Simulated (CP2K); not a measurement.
# GFN1-xTB run of RbNa (SMILES [Na][Rb])

Aim: the vertical ionisation energy of RbNa at GFN1-xTB, from 2 runs. 

The results are computed with CP2K 2026.2.

1 further run of the same task is left out (set aside as unsound or not needed).

## 1. The structure to begin with

RbNa has 2 atoms, charge 0, and is taken as a singlet. As SMILES, `[Na][Rb]`. Geometry: a GFN2-xTB relaxation, a rough one for these elements and not checked as a minimum.

Bond lengths: Na1–Rb2 3.278 Å.

## 2. A single-point energy at GFN1-xTB

molecule.xyz

```xyz
2

Na     0.000000     0.000000     0.000000
Rb     0.000000     0.000000     3.278080
```

molecule.inp

```
&GLOBAL
  PROJECT_NAME molecule
  RUN_TYPE ENERGY
  PRINT_LEVEL MEDIUM
&END GLOBAL
&FORCE_EVAL
  METHOD QUICKSTEP
  &DFT
    CHARGE 0
    MULTIPLICITY 1
    &QS
      METHOD XTB
      EPS_DEFAULT 1.0E-10
      &XTB
        GFN_TYPE TBLITE
        &TBLITE
          METHOD GFN1
        &END TBLITE
        CHECK_ATOMIC_CHARGES F
      &END XTB
    &END QS
    &POISSON
      PERIODIC NONE
      POISSON_SOLVER ANALYTIC
    &END POISSON
    # self-consistent field
    &SCF
      SCF_GUESS ATOMIC
      EPS_SCF 1.0E-06
      MAX_SCF 150
      ADDED_MOS 2
      &DIAGONALIZATION
        ALGORITHM STANDARD
      &END DIAGONALIZATION
      &MIXING
        METHOD DIRECT_P_MIXING
        ALPHA 0.4
      &END MIXING
      &SMEAR ON
        METHOD FERMI_DIRAC
        ELECTRONIC_TEMPERATURE [K] 300
      &END SMEAR
    &END SCF
    &PRINT
      &MOMENTS
        PERIODIC F
        REFERENCE COM
        MAX_MOMENT 1
      &END MOMENTS
      &MO ON
        ENERGIES T
        OCCUPATION_NUMBERS T
        NDIGITS 6
        &EACH
          QS_SCF 0
        &END EACH
        ADD_LAST NUMERIC
      &END MO
      &HIRSHFELD OFF
      &END HIRSHFELD
    &END PRINT
  &END DFT
  &SUBSYS
    # box in angstrom
    &CELL
      ABC [angstrom] 8 8 11.3
      PERIODIC NONE
    &END CELL
    &TOPOLOGY
      COORD_FILE_NAME molecule.xyz
      COORD_FILE_FORMAT XYZ
      &CENTER_COORDINATES
      &END CENTER_COORDINATES
    &END TOPOLOGY
  &END SUBSYS
&END FORCE_EVAL
```

On the command line:

```bash
OMP_NUM_THREADS=1 cp2k.psmp -i molecule.inp > molecule.out 2>&1
```

What it wrote:

```text
CP2K| version string:                                       CP2K version 2026.2
[...]
 GLOBAL| Method name                                                        CP2K
[...]
 GLOBAL| Run type                                                         ENERGY
[...]
                             - Atoms:                                          2
[...]
                             - Spherical basis functions:                      8
[...]
 Number of electrons:                                                          2
[...]
  *** SCF run converged in     6 steps ***
[...]
  Fermi energy:                                                -0.27978145935758
[...]
 TB_DIPOLE| Moment [Debye]          0.00000000       0.00000000      -3.84622602
 TB_DIPOLE| Derivative [a.u.]       0.00000000       0.00000000       0.00000000
[...]
 ENERGY| Total FORCE_EVAL ( QS ) energy [hartree]             -0.638207610772280
[...]
```

It took 0.24 s on 1 thread of Arm Neoverse V1, shared host.

## 3. The doublet cation

molecule.xyz is that of step 2.

calc.inp

```
&GLOBAL
   PROJECT_NAME calc
   RUN_TYPE ENERGY
   PRINT_LEVEL MEDIUM
&END GLOBAL
&FORCE_EVAL
   METHOD QS
   &DFT
      CHARGE 1
      MULTIPLICITY 2
      SPIN_POLARIZED T
      &QS
         METHOD XTB
         EPS_DEFAULT 1.0E-10
         &XTB
            GFN_TYPE TBLITE
            &TBLITE
               METHOD GFN1
            &END TBLITE
            CHECK_ATOMIC_CHARGES F
         &END XTB
      &END QS
      ! isolated system
      &POISSON
         PERIODIC NONE
         POISSON_SOLVER ANALYTIC
      &END POISSON
      &SCF
         SCF_GUESS ATOMIC
         EPS_SCF 1.0E-06
         MAX_SCF 150
         ADDED_MOS 2
         &DIAGONALIZATION
            ALGORITHM STANDARD
         &END DIAGONALIZATION
         &MIXING
            METHOD DIRECT_P_MIXING
            ALPHA 0.4
         &END MIXING
      &END SCF
      ! extra output
      &PRINT
         &MOMENTS
            PERIODIC F
            REFERENCE COM
            MAX_MOMENT 1
         &END MOMENTS
         &MO ON
            ENERGIES T
            OCCUPATION_NUMBERS T
            NDIGITS 6
            &EACH
               QS_SCF 0
            &END EACH
            ADD_LAST NUMERIC
         &END MO
         &HIRSHFELD OFF
         &END HIRSHFELD
      &END PRINT
   &END DFT
   ! atoms, cell and kinds
   &SUBSYS
      &CELL
         ABC [angstrom] 8 8 11.3
         PERIODIC NONE
      &END CELL
      &TOPOLOGY
         COORD_FILE_NAME molecule.xyz
         COORD_FILE_FORMAT XYZ
         &CENTER_COORDINATES
         &END CENTER_COORDINATES
      &END TOPOLOGY
   &END SUBSYS
&END FORCE_EVAL
```

On the command line:

```bash
OMP_NUM_THREADS=1 cp2k.psmp calc.inp > calc.out
```

What it wrote:

```text
CP2K| version string:                                       CP2K version 2026.2
[...]
 GLOBAL| Method name                                                        CP2K
[...]
 GLOBAL| Run type                                                         ENERGY
[...]
                             - Atoms:                                          2
[...]
                             - Spherical basis functions:                      8
[...]
 Number of electrons:                                                          1
[...]
 *** WARNING in qs_mo_occupation.F:155 :: Fermi-Dirac smearing includes ***
 *** the first MO                                                       ***
[...]
 *** WARNING in qs_mo_occupation.F:155 :: Fermi-Dirac smearing includes ***
 *** the first MO                                                       ***
[...]
 *** WARNING in qs_mo_occupation.F:155 :: Fermi-Dirac smearing includes ***
 *** the first MO                                                       ***
[...]
 *** WARNING in qs_mo_occupation.F:155 :: Fermi-Dirac smearing includes ***
 *** the first MO                                                       ***
[...]
 *** WARNING in qs_mo_occupation.F:155 :: Fermi-Dirac smearing includes ***
 *** the first MO                                                       ***
[...]
 *** WARNING in qs_mo_occupation.F:155 :: Fermi-Dirac smearing includes ***
 *** the first MO                                                       ***
[...]
  *** SCF run converged in     7 steps ***
[...]
  Fermi energy:                                                -0.45647899439379
[...]
 TB_DIPOLE| Moment [Debye]          0.00000000       0.00000000      -5.46539280
 TB_DIPOLE| Derivative [a.u.]       0.00000000       0.00000000       0.00000000
[...]
 ENERGY| Total FORCE_EVAL ( QS ) energy [hartree]             -0.249738507043334
[...]
```

It took 0.26 s on 1 thread of Arm Neoverse V1, shared host.

## 4. Summary of results

Level: GFN1-xTB.

```
                                               quantity        value
                             singlet RbNa: total energy  -0.63821 Eh
singlet RbNa: dipole moment (from atomic charges alone)       3.85 D
                              singlet RbNa: HOMO energy     -9.39 eV
                              singlet RbNa: LUMO energy     -6.66 eV
                            singlet RbNa: HOMO–LUMO gap      2.72 eV
                           doublet cation: total energy  -0.24974 Eh
     doublet cation: HOMO energy (highest over α and β)    -12.58 eV
      doublet cation: LUMO energy (lowest over α and β)    -12.26 eV
     vertical ionisation energy (to the doublet cation)    10.571 eV
```

Removing an electron at fixed nuclei costs 10.57 eV (1020 kJ/mol). xTB total energies overstate such differences by several eV unless an empirical shift is taken off; none is applied here. The dipole (singlet RbNa) comes from point charges on the atoms alone, without atomic dipoles, so it is partial.
